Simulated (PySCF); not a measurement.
# CCl2GaNS (GaCl2(NCS)): the cost of one run

Method: levels as typed in each script, gas phase, geometry from GFN2-xTB; program: PySCF 2.14.0.

### Step 1. The starting structure

6 atoms, charge 0, spin multiplicity 1.

Bond lengths: Ga1–Cl2 2.069 Å, Ga1–Cl3 2.068 Å, Ga1–N4 1.837 Å, N4–C5 1.202 Å, C5–S6 1.549 Å. Angles: Cl2–Ga1–Cl3 129.0°, Cl2–Ga1–N4 116.2°, Cl3–Ga1–N4 114.8°, Ga1–N4–C5 176.9°, N4–C5–S6 179.3°.

Geometry (Å):

```mol
CCl2GaNS
  3D, bonds by distance, orders not assigned

  6  5  0  0  0  0  0  0  0  0999 V2000
   -0.7896   -0.0009    0.0000 Ga  0  0
   -1.6449   -1.8853    0.0000 Cl  0  0
   -1.7139    1.8492    0.0000 Cl  0  0
    1.0470    0.0550    0.0000 N   0  0
    2.2485    0.0258    0.0000 C   0  0
    3.7974    0.0064    0.0000 S   0  0
  1  2  8  0
  1  3  8  0
  1  4  8  0
  4  5  8  0
  5  6  8  0
M  END
```

### Step 2. Response to an electric field (PBE0/def2-svpd)

The input, input.py:

```python
import numpy as np
from pyscf import gto, scf, dft
from pyscf.scf import atom_ks, atom_hf
from scipy.linalg import block_diag

def solve(mol, dm0=None, hcore=None):
    mf = (dft.UKS if mol.spin else dft.RKS)(mol, xc='pbe0')
    mf.grids.level = 3
    mf = mf.density_fit(auxbasis='def2-universal-jkfit')
    mf.conv_tol, mf.max_cycle = 1e-8, 80
    if hcore is not None:
        mf.get_hcore = lambda *args: hcore
    mf.kernel(dm0)
    if not mf.converged:
        mf = mf.newton().run(mf.mo_coeff, mf.mo_occ, max_cycle=30)
    assert mf.converged, 'SCF not converged'
    return mf

mol = gto.M(atom='''
Ga    -0.78965    -0.00091     0.00000
Cl    -1.64490    -1.88534     0.00000
Cl    -1.71393     1.84924     0.00000
N      1.04699     0.05500     0.00000
C      2.24855     0.02584     0.00000
S      3.79744     0.00636     0.00000
''', basis='def2-svpd', charge=0, spin=0, verbose=4)
field = np.array([-0.01, -0.0, -0.0])  # atomic units
mol.set_common_orig(mol.atom_charges() @ mol.atom_coords() / mol.atom_charges().sum())
mf = solve(mol)
out = dict(dm0=mf.make_rdm1(), d0=mf.dip_moment(unit='AU'), e0=mf.e_tot)
for name, sign in (('p', 1), ('m', -1)):
    h = mf.get_hcore() + sign * np.einsum('x,xij->ij', field, mol.intor('int1e_r'))
    mi = solve(mol, mf.make_rdm1(), h)
    out.update({'dm' + name: mi.make_rdm1(), 'd' + name: mi.dip_moment(unit='AU'), 'e' + name: mi.e_tot})
# spherically averaged free atoms, for the promolecule
atm = atom_ks.get_atm_nrks(mol, xc='pbe0')
pro = block_diag(*[(atm[a[0]][2] * atm[a[0]][3]) @ atm[a[0]][2].T for a in mol._atom])
np.savez('result.npz', pro=pro, **out)
```

Run with:

```bash
OMP_NUM_THREADS=1 python input.py
```

What time and memory should one allow on 1 thread of Arm Neoverse V1, shared host?

About 68 s, with a peak of 0.8 GiB.
